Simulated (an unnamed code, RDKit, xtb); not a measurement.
# C4H9FOSi: which of the isomers drawn lies lowest?

Which of a sample of isomers of C4H9FOSi is the most stable in the gas at 298.15 K, and what are its properties? The sample is small against all isomers, and the most stable one of this formula need not be in it.

The funnel: GFN2-xTB relaxations, single points with a density functional, relaxations at B3LYP-D3(BJ)/def2-SVP, harmonic vibrations (at GFN2-xTB), and a last energy at a higher level. All values are calculated.

## 1. Drawing up candidates

Isomers were taken from a list of plausible structures; this is a sample, not all of them. That gives 14 candidates.

| label | SMILES | spin |
| --- | --- | --- |
| c181 | F[C@@H]1CC[C@H]1O[SiH3] | singlet |
| c193 | C=C[C@](F)([SiH3])OC | singlet |
| c203 | F[C@@H]1C[SiH2]CCO1 | singlet |
| c231 | C/C(=C/O[SiH3])CF | singlet |
| c245 | C=C[C@H](F)CO[SiH3] | singlet |
| c250 | F[SiH2][C@@H]1CCCO1 | singlet |
| c314 | C=C(CCF)[SiH2]O | singlet |
| c466 | CO[SiH2]C/C=C\F | singlet |
| c473 | F[SiH2]OC1CCC1 | singlet |
| c526 | CO[Si@@H]1CC[C@H]1F | singlet |
| c592 | CCO[Si@@H]1C[C@@H]1F | singlet |
| c624 | C[C@@H]1C[C@H](F)[SiH2]O1 | singlet |
| c715 | C=C(C)O[SiH2]CF | singlet |
| c779 | CCO[SiH2]/C=C\F | singlet |

Candidates are built by distance geometry, with a force field where one applies, in up to four conformers (letters a to d).

## 2. Search with GFN2-xTB

All 43 starts are relaxed the same way. One of them, c473c (taken from a list of plausible isomers, embedded by distance geometry and MMFF94), in full:

start.xyz

```xyz
16
c473c
C     -0.277529     0.026414    -1.003815
C      0.889399     0.663363    -0.211417
C      0.714492    -0.434801     0.823137
C      0.057561    -1.293167    -0.280012
F     -3.563738     2.211880    -1.231074
O     -1.573171     0.518290    -0.819512
Si    -2.056742     1.860685    -1.665603
H     -2.007469     1.627275    -3.083136
H     -1.191855     3.048039    -1.358281
H     -0.033414    -0.041172    -2.113324
H      1.843035     0.609014    -0.734458
H      0.793504     1.687280     0.143728
H      0.025285    -0.182884     1.618315
H      1.591279    -0.839395     1.304859
H     -0.810338    -1.870980     0.003817
H      0.789803    -1.934734    -0.831833
```

Launch:

```bash
$ xtb start.xyz --gfn 2 --opt
```

The program printed (excerpt; [...] marks lines left out):

```text
* xtb version 6.7.1
[...]
          :  # basis functions                  43          :
[...]
          :  # electrons                        42          :
[...]
          :  Hamiltonian                  GFN2-xTB          :
[...]
          :  net charge                          0          :
          :  unpaired electrons                  0          :
[...]
   *** convergence criteria satisfied after 12 iterations ***
[...]
   *** GEOMETRY OPTIMIZATION CONVERGED AFTER 31 ITERATIONS ***
[...]
   *** convergence criteria satisfied after 3 iterations ***
[...]
         ::                     SUMMARY                     ::
         :::::::::::::::::::::::::::::::::::::::::::::::::::::
         :: total energy             -23.794751126074 Eh    ::
         :: gradient norm              0.000309349909 Eh/a0 ::
         :: HOMO-LUMO gap              6.445616666658 eV    ::
         ::.................................................::
         :: SCC energy               -24.022049420003 Eh    ::
         :: -> isotropic ES            0.045239839957 Eh    ::
         :: -> anisotropic ES          0.001740653546 Eh    ::
         :: -> anisotropic XC          0.003587690812 Eh    ::
         :: -> dispersion             -0.010084886725 Eh    ::
         :: repulsion energy           0.227298293928 Eh    ::
         :: add. restraining           0.000000000000 Eh    ::
         :: total charge              -0.000000000000 e     ::
         :::::::::::::::::::::::::::::::::::::::::::::::::::::
[...]
        21        2.0000           -0.4133529             -11.2479 (HOMO)
        22                         -0.1764809              -4.8023 (LUMO)
[...]
     #   Z          covCN         q      C6AA      α(0)
     1   6          3.970     0.119    18.572     6.123
     2   6          3.987    -0.076    21.876     6.645
     3   6          3.994    -0.062    21.605     6.603
     4   6          3.987    -0.071    21.770     6.629
     5   9          0.705    -0.274    12.036     4.096
     6   8          1.622    -0.339    19.724     5.994
     7  14          3.367     0.573   108.298    20.668
     8   1          0.921    -0.073     4.691     3.387
     9   1          0.920    -0.071     4.661     3.376
    10   1          0.924     0.014     2.820     2.626
    11   1          0.925     0.031     2.567     2.505
    12   1          0.925     0.048     2.345     2.395
    13   1          0.925     0.042     2.419     2.432
    14   1          0.925     0.040     2.445     2.445
[...]
     #   Z sym  total        # sym  WBO       # sym  WBO       # sym  WBO
 ---------------------------------------------------------------------------
     1   6      3.938 --     4      0.986     6      0.984     2      0.984
                            10      0.969
     2   6      3.991 --     3      1.004     1      0.984    11      0.983
                            12      0.981
     3   6      3.990 --     4      1.004     2      1.004    14      0.983
                            13      0.982
     4   6      3.990 --     3      1.004     1      0.986    16      0.982
                            15      0.978
     5   9      1.182 --     7      1.083
     6   8      2.338 --     7      1.200     1      0.984
     7  14      4.084 --     6      1.200     5      1.083     9      0.888
                             8      0.888
     8   1      0.995 --     7      0.888
[...]
molecular dipole:
                 x           y           z       tot (Debye)
 q only:        1.064      -0.006       0.053
   full:        1.252      -0.126       0.036       3.199
molecular quadrupole (traceless):
[...]
          | TOTAL ENERGY              -23.794751126074 Eh   |
          | GRADIENT NORM               0.000309349909 Eh/α |
          | HOMO-LUMO GAP               6.445616666658 eV   |
           -------------------------------------------------
[...]
```

## 3. What the search left

43 of the 43 relaxations converged; 5 ended on a minimum already found. 38 distinct structures remain, the lowest 22 here:

| label | start | SMILES after | spin | energy (kcal/mol) |
| --- | --- | --- | --- | --- |
| c473c | drawn | F[SiH2]OC1CCC1 | singlet | 0.0 |
| c473b | drawn | F[SiH2]OC1CCC1 | singlet | 0.2 |
| c250a | drawn | F[SiH2][C@@H]1CCCO1 | singlet | 30.1 |
| c250b | drawn | F[SiH2][C@@H]1CCCO1 | singlet | 30.3 |
| c250c | drawn | F[SiH2][C@@H]1CCCO1 | singlet | 30.7 |
| c624b | drawn | C[C@@H]1C[C@H](F)[SiH2]O1 | singlet | 35.7 |
| c624a | drawn | C[C@@H]1C[C@H](F)[SiH2]O1 | singlet | 36.9 |
| c181a | drawn | F[C@@H]1CC[C@H]1O[SiH3] | singlet | 40.4 |
| c231a | drawn | C/C(=C/O[SiH3])CF | singlet | 48.2 |
| c231b | drawn | C/C(=C/O[SiH3])CF | singlet | 51.0 |
| c715b | drawn | C=C(C)O[SiH2]CF | singlet | 56.9 |
| c715c | drawn | C=C(C)O[SiH2]CF | singlet | 57.0 |
| c715a | drawn | C=C(C)O[SiH2]CF | singlet | 57.4 |
| c715d | drawn | C=C(C)O[SiH2]CF | singlet | 58.4 |
| c245a | drawn | C=C[C@H](F)CO[SiH3] | singlet | 58.8 |
| c245c | drawn | C=C[C@H](F)CO[SiH3] | singlet | 60.0 |
| c314a | drawn | C=C(CCF)[SiH2]O | singlet | 60.1 |
| c245d | drawn | C=C[C@H](F)CO[SiH3] | singlet | 60.4 |
| c245b | drawn | C=C[C@H](F)CO[SiH3] | singlet | 60.5 |
| c314b | drawn | C=C(CCF)[SiH2]O | singlet | 60.7 |
| c314c | drawn | C=C(CCF)[SiH2]O | singlet | 61.0 |
| c779a | drawn | CCO[SiH2]/C=C\F | singlet | 61.0 |

## 4. Second filter: single points

A choice of the minima (the low ones first, few conformers of a pattern, up to a cap) and the lowest that fell apart get a single point at r2SCAN-D4/def2-SVP on the tight-binding geometry, and one at HF/STO-3G for comparison. The lowest singlets are also tried as triplets at the same geometry (label ending in t). The first, c473c:

input.yaml

```yaml
crystal:
  periodic: [false, false, false]
  atoms:
    - symbol: C
      position_ang: [-0.199287, -0.008744, -1.005244]
    - symbol: C
      position_ang: [0.758199, 0.735258, -0.057684]
    - symbol: C
      position_ang: [1.025494, -0.588807, 0.675277]
    - symbol: C
      position_ang: [-0.169685, -1.218840, -0.056930]
    - symbol: F
      position_ang: [-3.523772, 1.824215, -1.620995]
    - symbol: O
      position_ang: [-1.458089, 0.546632, -1.192666]
    - symbol: Si
      position_ang: [-1.949959, 1.910717, -1.883533]
    - symbol: H
      position_ang: [-1.755660, 1.921582, -3.325032]
    - symbol: H
      position_ang: [-1.473351, 3.110756, -1.212925]
    - symbol: H
      position_ang: [0.255789, -0.218187, -1.979759]
    - symbol: H
      position_ang: [1.611461, 1.225160, -0.521155]
    - symbol: H
      position_ang: [0.216942, 1.451802, 0.555598]
    - symbol: H
      position_ang: [0.955942, -0.554611, 1.759622]
    - symbol: H
      position_ang: [1.974610, -1.039691, 0.394003]
    - symbol: H
      position_ang: [-1.069773, -1.252642, 0.551990]
    - symbol: H
      position_ang: [-0.008759, -2.189492, -0.519175]
basis:
  gaussian: {orbitals: def2-SVP}
total_charge: 0
hamiltonian: {xc: r2scan, dispersion: d4}
scf: {lower_state_search: off}
```

Launch:

```bash
$ dft run input.yaml --threads 4 --pin off --max-ram 7830MiB --events-out events.jsonl --progress --plain --runs-dir runs
```

The program printed (excerpt; [...] marks lines left out):

```text
Warning: RAYON_NUM_THREADS=4 ignored (pool sized by the plan → 4); use --threads N
Functional definition: r2SCAN
  name "r2SCAN"
[...]
1641 factors; their error is unknown
[...]
mean field -16922.98904273 eV, -621.9083765062 hartree, gradient 8.3e-6 eV, S^2 0.000000; 0 other end points of the search recorded, 0 dependent functions left out
reference -16922.98905478 eV, -621.9083769492 hartree; 32, 32 occupied and 115, 115 virtual orbitals, 1641 factors
Total energy: -16923.08299135 eV, -621.9118290544 hartree
Checks for a lower state left out: stability, starts, cluster_reference, orbital_swaps, neighbouring_geometries, increment
```

Wall time 1.5 s (4 threads of Arm Neoverse V2, shared host); peak memory 0.2 GiB.

Relative energies in kcal/mol, each column from its lowest structure that stays in one piece:

| label | SMILES | spin | GFN2-xTB | HF/STO-3G | r2SCAN-D4/def2-SVP |
| --- | --- | --- | --- | --- | --- |
| c473b | F[SiH2]OC1CCC1 | singlet | 0.2 | 13.7 | 0.0 |
| c473c | F[SiH2]OC1CCC1 | singlet | 0.0 | 13.3 | 2.2 |
| c250a | F[SiH2][C@@H]1CCCO1 | singlet | 30.1 | 0.0 | 13.1 |
| c250b | F[SiH2][C@@H]1CCCO1 | singlet | 30.3 | 1.1 | 13.7 |
| c250at | F[SiH2][C@@H]1CCCO1 | triplet | – | – | 150.5 |
| c473bt | F[SiH2]OC1CCC1 | triplet | – | – | 171.8 |

## 5. Third filter: density-functional geometries

3 candidates are relaxed at B3LYP-D3(BJ)/def2-SVP (chosen among the lowest in one piece, one conformer a pattern, with other spins of them). The first, c473b:

input.yaml

```yaml
crystal:
  periodic: [false, false, false]
  atoms:
    - {symbol: C, position_ang: [-0.390389, 0.449413, -0.224092]}
    - {symbol: C, position_ang: [-0.132827, -0.607248, -1.310856]}
    - {symbol: C, position_ang: [1.377100, -0.445208, -1.077428]}
    - {symbol: C, position_ang: [1.077941, 0.330224, 0.215317]}
    - {symbol: F, position_ang: [-3.101172, -1.648836, -0.032457]}
    - {symbol: O, position_ang: [-1.321317, 0.136766, 0.765999]}
    - {symbol: Si, position_ang: [-2.875563, -0.258129, 0.753384]}
    - {symbol: H, position_ang: [-3.736274, 0.662726, 0.027471]}
    - {symbol: H, position_ang: [-3.118573, -0.499959, 2.156778]}
    - {symbol: H, position_ang: [-0.631504, 1.433487, -0.640954]}
    - {symbol: H, position_ang: [-0.507899, -0.376842, -2.305148]}
    - {symbol: H, position_ang: [-0.505032, -1.580589, -1.001517]}
    - {symbol: H, position_ang: [1.853062, 0.173643, -1.834562]}
    - {symbol: H, position_ang: [1.944006, -1.365222, -0.962047]}
    - {symbol: H, position_ang: [1.613625, 1.264016, 0.367113]}
    - {symbol: H, position_ang: [1.164928, -0.286117, 1.106711]}
basis:
  gaussian:
    orbitals: def2-SVP
hamiltonian:
  xc: {name: B3LYP}
  dispersion: d3bj
relax:
  f_tol: 0.006
scf:
  lower_state_search: off
```

Launch:

```bash
$ dft run input.yaml --threads 4 --pin off --max-ram 7830MiB --events-out events.jsonl --progress --plain --runs-dir runs
```

The program printed (excerpt; [...] marks lines left out):

```text
Warning: RAYON_NUM_THREADS=4 ignored (pool sized by the plan → 4); use --threads N
[...]
Functional definition: B3LYP
  name "B3LYP"
[...]
1608 factors; integrals over basis functions are off by at most 5.9e-4 eV
[...]
mean field -16929.28147438 eV, -622.1396191044 hartree, gradient 3.7e-6 eV, S^2 0.000000; 0 other end points of the search recorded, 0 dependent functions left out
[...]
reference -16929.28175512 eV, -622.1396294212 hartree; 32, 32 occupied and 115, 115 virtual orbitals, 1608 factors
relax step   1: F+E_penalty+E_count = -16929.89754653 eV  Δ(F+E_penalty+E_count) = +0.000e0 eV  max|allowed force component| = 1.104e0 eV/Å  Δτ_max = 0.0000 Å  (15 SCF iters, accepted)
[...]
relax step   5: F+E_penalty+E_count = -16930.05541289 eV  Δ(F+E_penalty+E_count) = -1.568e-2 eV  max|allowed force component| = 5.037e-2 eV/Å  Δτ_max = 0.0981 Å  (18 SCF iters, accepted)
[...]
Atom 7 at    -3.497755     0.993837     0.056519 Å, force     0.000691     0.000119    -0.000261 eV/Å
Atom 8 at    -3.456987    -0.442604     2.082923 Å, force     0.000236    -0.000128     0.000187 eV/Å
Atom 9 at    -0.704104     1.253245    -0.624034 Å, force     0.000562     0.001565     0.000816 eV/Å
Atom 10 at    -0.635271    -0.721541    -2.172269 Å, force    -0.000324    -0.000349    -0.000280 eV/Å
Atom 11 at    -0.234375    -1.774921    -0.780248 Å, force     0.002124    -0.000923    -0.000649 eV/Å
Atom 12 at     1.629099     0.412393    -1.942533 Å, force    -0.001350    -0.000872    -0.001832 eV/Å
Atom 13 at     2.155014    -1.121318    -1.196038 Å, force     0.000320    -0.000082     0.000135 eV/Å
Atom 14 at     1.565044     1.301914     0.438338 Å, force    -0.000013    -0.000723     0.000246 eV/Å
Atom 15 at     1.291355    -0.366441     1.039333 Å, force    -0.001757     0.000235     0.000600 eV/Å
Dipole moment:     0.152383     0.233657    -0.065801 e Å
Checks for a lower state left out: stability, starts, cluster_reference, orbital_swaps, neighbouring_geometries, increment
```

Run time: 32 s. Hardware: 4 threads of Arm Neoverse V2, shared host; peak memory 0.4 GiB.

Energy change by step (eV): 0.0000, -0.1186, -0.1422, -0.1035, -0.1579, -0.1669, -0.1232, -0.1708, -0.1719, -0.1724, -0.1730, -0.1734, -0.1738, -0.1739, -0.1740, -0.1741.

After the run. Bond lengths: C1–C2 1.545 Å, C2–C3 1.550 Å, C1–C4 1.538 Å, C3–C4 1.552 Å, C1–O6 1.413 Å, F5–Si7 1.628 Å, O6–Si7 1.650 Å, Si7–H8 1.486 Å, Si7–H9 1.478 Å, C1–H10 1.107 Å, C2–H11 1.100 Å, C2–H12 1.100 Å, C3–H13 1.101 Å, C3–H14 1.099 Å, C4–H15 1.100 Å, C4–H16 1.100 Å. Some angles: C1–C2–C3 87.9°, C2–C1–C4 89.2°, C2–C1–O6 118.4°, C4–C1–O6 116.0°, C2–C3–C4 88.5°, C1–C4–C3 88.1°, C1–O6–Si7 124.4°, F5–Si7–O6 109.8°, C1–C2–H11 118.1°, C1–C2–H12 109.7°.

## 6. After refinement

| label | spin | r2SCAN-D4/def2-SVP (kcal/mol) | B3LYP-D3(BJ)/def2-SVP, relaxed (kcal/mol) | time | note |
| --- | --- | --- | --- | --- | --- |
| c473b | singlet | 0.0 | 0.0 | 32 s |  |
| c250a | singlet | 13.1 | 15.5 | 24 s |  |
| c250at | triplet | 150.5 | 88.5 | 2.5 min | fell apart ([CH]1[CH2][CH2][CH2][O]1.[F][SiH2] ‡) |

‡ marks the bonded skeleton alone, with all bonds drawn single: no Lewis structure was assigned that passes a check against the bond lengths.

c473b: Bond lengths: C1–C2 1.545 Å, C2–C3 1.550 Å, C1–C4 1.538 Å, C3–C4 1.552 Å, C1–O6 1.413 Å, F5–Si7 1.628 Å, O6–Si7 1.650 Å, Si7–H8 1.486 Å, Si7–H9 1.478 Å, C1–H10 1.107 Å, C2–H11 1.100 Å, C2–H12 1.100 Å, C3–H13 1.101 Å, C3–H14 1.099 Å, C4–H15 1.100 Å, C4–H16 1.100 Å. Some angles: C1–C2–C3 87.9°, C2–C1–C4 89.2°, C2–C1–O6 118.4°, C4–C1–O6 116.0°, C2–C3–C4 88.5°, C1–C4–C3 88.1°, C1–O6–Si7 124.4°, F5–Si7–O6 109.8°, C1–C2–H11 118.1°, C1–C2–H12 109.7°.

c250a: Bond lengths: C1–C2 1.535 Å, C2–C3 1.535 Å, C3–C4 1.529 Å, C1–O6 1.443 Å, C4–O6 1.429 Å, C1–Si7 1.886 Å, F5–Si7 1.636 Å, Si7–H8 1.485 Å, Si7–H9 1.487 Å, C1–H10 1.108 Å, C2–H11 1.099 Å, C2–H12 1.104 Å, C3–H13 1.102 Å, C3–H14 1.100 Å, C4–H15 1.102 Å, C4–H16 1.107 Å. Some angles: C1–C2–C3 101.4°, C2–C1–O6 105.7°, C2–C1–Si7 116.6°, O6–C1–Si7 103.1°, C2–C3–C4 101.7°, C3–C4–O6 106.0°, C1–O6–C4 110.4°, C1–Si7–F5 109.8°, C1–C2–H11 112.5°, C1–C2–H12 111.2°.

c250at: Bond lengths: C1–C2 1.501 Å, C2–C3 1.544 Å, C3–C4 1.530 Å, C1–O6 1.369 Å, C4–O6 1.438 Å, F5–Si7 1.648 Å, Si7–H8 1.496 Å, Si7–H9 1.504 Å, C1–H10 1.092 Å, C2–H11 1.102 Å, C2–H12 1.106 Å, C3–H13 1.102 Å, C3–H14 1.099 Å, C4–H15 1.099 Å, C4–H16 1.102 Å. Some angles: C1–C2–C3 101.9°, C2–C1–O6 111.4°, C2–C3–C4 102.1°, C3–C4–O6 104.8°, C1–O6–C4 108.7°, C1–C2–H11 113.1°, C1–C2–H12 111.1°, C3–C2–H11 113.1°, C3–C2–H12 110.2°, C2–C1–H10 127.0°. A long bond or contact: C1–Si7 3.146 Å.

## 7. Harmonic analysis of the finalists

The lowest few in one piece go on as finalists (c250at drops out). In this search the thermal terms come from GFN2-xTB at its own nearest minimum. The first, c473b:

start.xyz

```xyz
16
c473b
C     -0.390784     0.303597    -0.150156
C     -0.093252    -0.774691    -1.216215
C      1.391534    -0.331030    -1.166392
C      1.104432     0.329742     0.207803
F     -3.234354    -1.470476    -0.213089
O     -1.273525    -0.020890     0.904399
Si    -2.905958    -0.188692     0.735373
H     -3.497755     0.993837     0.056519
H     -3.456987    -0.442604     2.082923
H     -0.704104     1.253245    -0.624034
H     -0.635271    -0.721541    -2.172269
H     -0.234375    -1.774921    -0.780248
H      1.629099     0.412393    -1.942533
H      2.155014    -1.121318    -1.196038
H      1.565044     1.301914     0.438338
H      1.291355    -0.366441     1.039333
```

Launch:

```bash
$ xtb start.xyz --gfn 2 --ohess tight
```

The program printed (excerpt; [...] marks lines left out):

```text
* xtb version 6.7.1
[...]
          :  # basis functions                  43          :
[...]
          :  # electrons                        42          :
[...]
          :  Hamiltonian                  GFN2-xTB          :
[...]
          :  net charge                          0          :
          :  unpaired electrons                  0          :
[...]
   *** convergence criteria satisfied after 12 iterations ***
[...]
   *** GEOMETRY OPTIMIZATION CONVERGED AFTER 30 ITERATIONS ***
[...]
   *** convergence criteria satisfied after 3 iterations ***
[...]
         ::                     SUMMARY                     ::
         :::::::::::::::::::::::::::::::::::::::::::::::::::::
         :: total energy             -23.794380404000 Eh    ::
         :: gradient norm              0.000095365906 Eh/a0 ::
         :: HOMO-LUMO gap              6.518438588703 eV    ::
         ::.................................................::
         :: SCC energy               -24.021087946536 Eh    ::
         :: -> isotropic ES            0.046199104920 Eh    ::
         :: -> anisotropic ES          0.002028223823 Eh    ::
         :: -> anisotropic XC          0.004538566319 Eh    ::
         :: -> dispersion             -0.010208849113 Eh    ::
         :: repulsion energy           0.226707542535 Eh    ::
         :: add. restraining           0.000000000000 Eh    ::
         :: total charge               0.000000000000 e     ::
         :::::::::::::::::::::::::::::::::::::::::::::::::::::
[...]
        21        2.0000           -0.4150403             -11.2938 (HOMO)
        22                         -0.1754920              -4.7754 (LUMO)
[...]
molecular dipole:
                 x           y           z       tot (Debye)
 q only:        0.295       0.503      -0.044
   full:        0.402       0.617      -0.155       1.912
molecular quadrupole (traceless):
[...]
          | TOTAL ENERGY              -23.794380404002 Eh   |
          | TOTAL ENTHALPY            -23.661554244920 Eh   |
          | TOTAL FREE ENERGY         -23.704486877436 Eh   |
          | GRADIENT NORM               0.000095353743 Eh/α |
[...]
```

## 8. Thermal terms of the finalists

As xtb prints them, at 298.15 K, with its own treatment of low modes:

| label | SMILES | spin | lowest mode (cm⁻¹) | zero-point (kcal/mol) | G − E (kcal/mol) |
| --- | --- | --- | --- | --- | --- |
| c473b | F[SiH2]OC1CCC1 | singlet | 27 | 77.5 | 56.4 |
| c250a | F[SiH2][C@@H]1CCCO1 | singlet | 27 | 77.1 | 56.0 |

(Continued in part 2 of 2.)
